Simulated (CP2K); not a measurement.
# HOI (hypoiodous acid) at PBE0/TZV2P-MOLOPT-PBE0-GTH (core potential)

Aim: the vertical singlet–triplet gap of HOI (hypoiodous acid) at PBE0/TZV2P-MOLOPT-PBE0-GTH (core potential), from 2 runs. 

The results are computed with CP2K 2026.2.

6 further runs of the same task are left out: 4 that didn't finish, 2 set aside as unsound or not needed.

### 1 The molecule

HOI: 3 atoms, total charge 0, spin state singlet. As SMILES, `OI`. The shape is that of a PBE0-D4/def2-TZVP optimisation.

Bond lengths: O1–I2 1.974 Å, O1–H3 0.964 Å. Angles: I2–O1–H3 105.3°.

### 2 A single-point energy at PBE0/TZV2P-MOLOPT-PBE0-GTH (core potential)

The input, gas.inp:

```
&GLOBAL
  PROJECT_NAME gas
  RUN_TYPE ENERGY
  PRINT_LEVEL MEDIUM
&END GLOBAL

&FORCE_EVAL
  METHOD Quickstep
  &DFT
    BASIS_SET_FILE_NAME BASIS_MOLOPT_UZH
    BASIS_SET_FILE_NAME BASIS_ADMM_UZH
    POTENTIAL_FILE_NAME POTENTIAL_UZH
    &QS
      METHOD GPW
      EPS_DEFAULT 1.0E-10
    &END QS
    &MGRID
      CUTOFF 400
      REL_CUTOFF 50
      NGRIDS 4
    &END MGRID
    &POISSON
      PERIODIC NONE
      POISSON_SOLVER MULTIPOLE
    &END POISSON
    &SCF
      SCF_GUESS ATOMIC
      EPS_SCF 1.0E-06
      MAX_SCF 30
      &OT
        MINIMIZER DIIS
        PRECONDITIONER FULL_SINGLE_INVERSE
      &END OT
      &OUTER_SCF
        EPS_SCF 1.0E-06
        MAX_SCF 5
      &END OUTER_SCF
    &END SCF
    &XC
      &XC_FUNCTIONAL
        &PBE
          SCALE_X 0.75
          SCALE_C 1.0
        &END PBE
      &END XC_FUNCTIONAL
      &HF
        FRACTION 0.25
        &SCREENING
          EPS_SCHWARZ 1.0E-09
        &END SCREENING
        &MEMORY
          MAX_MEMORY 1050
        &END MEMORY
      &END HF
    &END XC
    &AUXILIARY_DENSITY_MATRIX_METHOD
      ADMM_TYPE ADMMS
      EXCH_CORRECTION_FUNC PBEX
    &END AUXILIARY_DENSITY_MATRIX_METHOD
    &PRINT
      &MOMENTS
        PERIODIC F
        REFERENCE COM
        MAX_MOMENT 1
      &END MOMENTS
      &MO_CUBES
        NLUMO 1
        NHOMO -1
        WRITE_CUBE F
      &END MO_CUBES
      &HIRSHFELD OFF
      &END HIRSHFELD
    &END PRINT
  &END DFT
  &SUBSYS
    &CELL
      ABC 9.1 7.8 8.1
      PERIODIC NONE
    &END CELL
    &COORD
      O     -0.376230    -0.467640    -0.253400
      I      1.247110     0.130190     0.697040
      H     -0.870890     0.337450    -0.443630
    &END COORD
    &TOPOLOGY
      &CENTER_COORDINATES
      &END CENTER_COORDINATES
    &END TOPOLOGY
    &KIND O
      BASIS_SET ORB TZV2P-MOLOPT-PBE0-GTH-q6
      BASIS_SET AUX_FIT admm-tzp-q6
      POTENTIAL GTH-PBE0-q6
    &END KIND
    &KIND I
      BASIS_SET ORB TZV2P-MOLOPT-PBE0-GTH-q7
      BASIS_SET AUX_FIT admm-tzp-q7
      POTENTIAL GTH-PBE0-q7
    &END KIND
    &KIND H
      BASIS_SET ORB TZV2P-MOLOPT-PBE0-GTH-q1
      BASIS_SET AUX_FIT admm-tzp-q1
      POTENTIAL GTH-PBE0-q1
    &END KIND
  &END SUBSYS
&END FORCE_EVAL
```

On the command line:

```sh
$ OMP_NUM_THREADS=1 cp2k.psmp -i gas.inp > gas.out 2>&1
```

The program printed:

```text
CP2K| version string:                                       CP2K version 2026.2
[...]
 GLOBAL| Method name                                                        CP2K
[...]
 GLOBAL| Run type                                                         ENERGY
[...]
 DFT| Spin restricted Kohn-Sham (RKS) calculation                            RKS
 DFT| Multiplicity                                                             1
[...]
 DFT| Charge                                                                   0
[...]
 FUNCTIONAL| PBE:
 QS| Method:                                                                 GPW
[...]
 QS| Density cutoff [a.u.]:                                                200.0
[...]
 QS| Relative density cutoff [a.u.]:                                        25.0
[...]
                             - Atoms:                                          3
[...]
                             - Spherical basis functions:                     72
[...]
 Number of electrons:                                                         14
[...]
     1 OT DIIS     0.80E-01    1.6     0.14507910       -27.0078126430 -2.70E+01
[...]
     2 OT DIIS     0.80E-01    1.1     0.00000088       -28.0712506089 -6.45E-11
  *** SCF run converged in     2 steps ***
[...]
  Overlap energy of the core charge distribution:               0.00000004316263
  Self energy of the core charge distribution:                -67.41418984131175
  Core Hamiltonian energy:                                     17.20234971400071
  Hartree energy:                                              28.20795590121165
  Exchange-correlation energy:                                 -4.68616550571178
  Hartree-Fock Exchange energy:                                -1.38120092020700
  Total energy:                                               -28.07125060885554
[...]
                     Mulliken Population Analysis
 #  Atom  Element  Kind  Atomic population                           Net charge
       1     O        1          6.418485                             -0.418485
       2     I        2          6.726871                              0.273129
       3     H        3          0.854644                              0.145356
 # Total charge                             14.000000                  0.000000
[...]
  Dipole moment [Debye]
    X= -0.1591827E+00 Y=  0.1419101E+01 Z=  0.6365330E-01  Total=      1.4294191
[...]
 HOMO - LUMO gap [eV] :    4.587248
 ENERGY| Total FORCE_EVAL ( QS ) energy [hartree]            -28.071250608855536
[...]
```

Wall time 38 s (1 thread of Arm Neoverse V2, shared host); peak memory 0.62 GiB.

### 3 The triplet, same level

The input, molecule.inp:

```
&GLOBAL
 PROJECT molecule
 RUN_TYPE ENERGY
 PRINT_LEVEL MEDIUM
&END GLOBAL

&FORCE_EVAL
 METHOD QUICKSTEP
 &DFT
  BASIS_SET_FILE_NAME BASIS_MOLOPT_UZH
  BASIS_SET_FILE_NAME BASIS_ADMM_UZH
  POTENTIAL_FILE_NAME POTENTIAL_UZH
  MULTIPLICITY 3
  SPIN_POLARIZED T
  &QS
   METHOD GPW
   EPS_DEFAULT 1.0E-10
  &END QS
  &MGRID
   CUTOFF 400
   REL_CUTOFF 50
   NGRIDS 4
  &END MGRID
  &POISSON
   PERIODIC NONE
   POISSON_SOLVER MULTIPOLE
  &END POISSON
  &SCF
   SCF_GUESS ATOMIC
   EPS_SCF 1.0E-06
   MAX_SCF 150
   ADDED_MOS 5
   &DIAGONALIZATION
    ALGORITHM STANDARD
   &END DIAGONALIZATION
   &MIXING
    METHOD DIRECT_P_MIXING
    ALPHA 0.4
   &END MIXING
  &END SCF
  &XC
   &XC_FUNCTIONAL
    &PBE
     SCALE_X 0.75
     SCALE_C 1.0
    &END PBE
   &END XC_FUNCTIONAL
   ! exact exchange
   &HF
    FRACTION 0.25
    &SCREENING
     EPS_SCHWARZ 1.0E-09
    &END SCREENING
    &MEMORY
     MAX_MEMORY 1050
    &END MEMORY
   &END HF
  &END XC
  &AUXILIARY_DENSITY_MATRIX_METHOD
   ADMM_TYPE ADMMS
   EXCH_CORRECTION_FUNC PBEX
  &END AUXILIARY_DENSITY_MATRIX_METHOD
  ! extra output
  &PRINT
   &MOMENTS
    PERIODIC F
    REFERENCE COM
    MAX_MOMENT 1
   &END MOMENTS
   &MO ON
    ENERGIES T
    OCCUPATION_NUMBERS T
    NDIGITS 6
    &EACH
     QS_SCF 0
    &END EACH
    ADD_LAST NUMERIC
   &END MO
   &HIRSHFELD OFF
   &END HIRSHFELD
  &END PRINT
 &END DFT
 ! structure
 &SUBSYS
  ! vacuum box
  &CELL
   ABC 9.1 7.8 8.1
   PERIODIC NONE
  &END CELL
  &COORD
   SCALED T
   O    0.43798462   0.44839167   0.45307346
   I    0.61637363   0.52503654   0.57041173
   H    0.38362637   0.55160833   0.42958827
  &END COORD
  &KIND O
   BASIS_SET ORB TZV2P-MOLOPT-PBE0-GTH-q6
   BASIS_SET AUX_FIT admm-tzp-q6
   POTENTIAL GTH-PBE0-q6
  &END KIND
  &KIND I
   BASIS_SET ORB TZV2P-MOLOPT-PBE0-GTH-q7
   BASIS_SET AUX_FIT admm-tzp-q7
   POTENTIAL GTH-PBE0-q7
  &END KIND
  &KIND H
   BASIS_SET ORB TZV2P-MOLOPT-PBE0-GTH-q1
   BASIS_SET AUX_FIT admm-tzp-q1
   POTENTIAL GTH-PBE0-q1
  &END KIND
 &END SUBSYS
&END FORCE_EVAL
```

On the command line:

```sh
$ OMP_NUM_THREADS=1 cp2k.psmp molecule.inp > molecule.out
```

The program printed:

```text
CP2K| version string:                                       CP2K version 2026.2
[...]
 GLOBAL| Method name                                                        CP2K
[...]
 GLOBAL| Run type                                                         ENERGY
[...]
 DFT| Spin unrestricted (spin-polarized) Kohn-Sham calculation               UKS
 DFT| Multiplicity                                                             3
[...]
 DFT| Charge                                                                   0
[...]
 FUNCTIONAL| PBE:
 QS| Method:                                                                 GPW
[...]
 QS| Density cutoff [a.u.]:                                                200.0
[...]
 QS| Relative density cutoff [a.u.]:                                        25.0
[...]
                             - Atoms:                                          3
[...]
                             - Spherical basis functions:                     72
[...]
 Number of electrons:                                                          8
[...]
     1 P_Mix/Diag. 0.40E+00    3.4     0.60458886       -27.1775560931 -2.72E+01
[...]
    27 DIIS/Diag.  0.12E-06    3.0     0.00000027       -27.9931222235 -6.04E-14
  *** SCF run converged in    27 steps ***
[...]
  Overlap energy of the core charge distribution:               0.00000004316263
  Self energy of the core charge distribution:                -67.41418984131175
  Core Hamiltonian energy:                                     17.32946588733773
  Hartree energy:                                              28.15904535580999
  Exchange-correlation energy:                                 -4.68817261140106
  Hartree-Fock Exchange energy:                                -1.37927105711050
  Total energy:                                               -27.99312222351297
[...]
  Ideal and single determinant S**2 :                    2.000000       2.007807
[...]
                     Mulliken Population Analysis
 #  Atom  Element  Kind  Atomic population (alpha,beta) Net charge  Spin moment
       1     O        1         3.389502     2.896695    -0.286198     0.492807
       2     I        2         4.172556     2.665316     0.162128     1.507240
       3     H        3         0.437941     0.437989     0.124070    -0.000047
 # Total charge and spin        8.000000     6.000000    -0.000000     2.000000
[...]
  Dipole moment [Debye]
    X= -0.4965322E+00 Y=  0.1227606E+01 Z= -0.1398928E+00  Total=      1.3315892
 ENERGY| Total FORCE_EVAL ( QS ) energy [hartree]            -27.993122223512973
[...]
```

Wall time 83 s (1 thread of Arm Neoverse V2, shared host); peak memory 0.81 GiB.

### 4 Results

Level: PBE0/TZV2P-MOLOPT-PBE0-GTH (core potential).

| quantity | value |
| --- | --- |
| singlet: total energy | -28.07125 Eh |
| singlet: dipole moment | 1.43 D |
| singlet: HOMO energy | -7.29 eV |
| singlet: LUMO energy | -2.70 eV |
| singlet: HOMO–LUMO gap | 4.59 eV |
| triplet: total energy | -27.99312 Eh |
| triplet: dipole moment | 1.33 D |
| triplet: HOMO energy (highest over α and β) | -5.22 eV |
| triplet: LUMO energy (lowest over α and β) | -4.85 eV |
| triplet: ⟨S²⟩ | 2.008 |
| vertical energy of the triplet above the singlet | 2.126 eV |

At this shape the triplet lies 2.13 eV (49 kcal/mol) above the singlet.
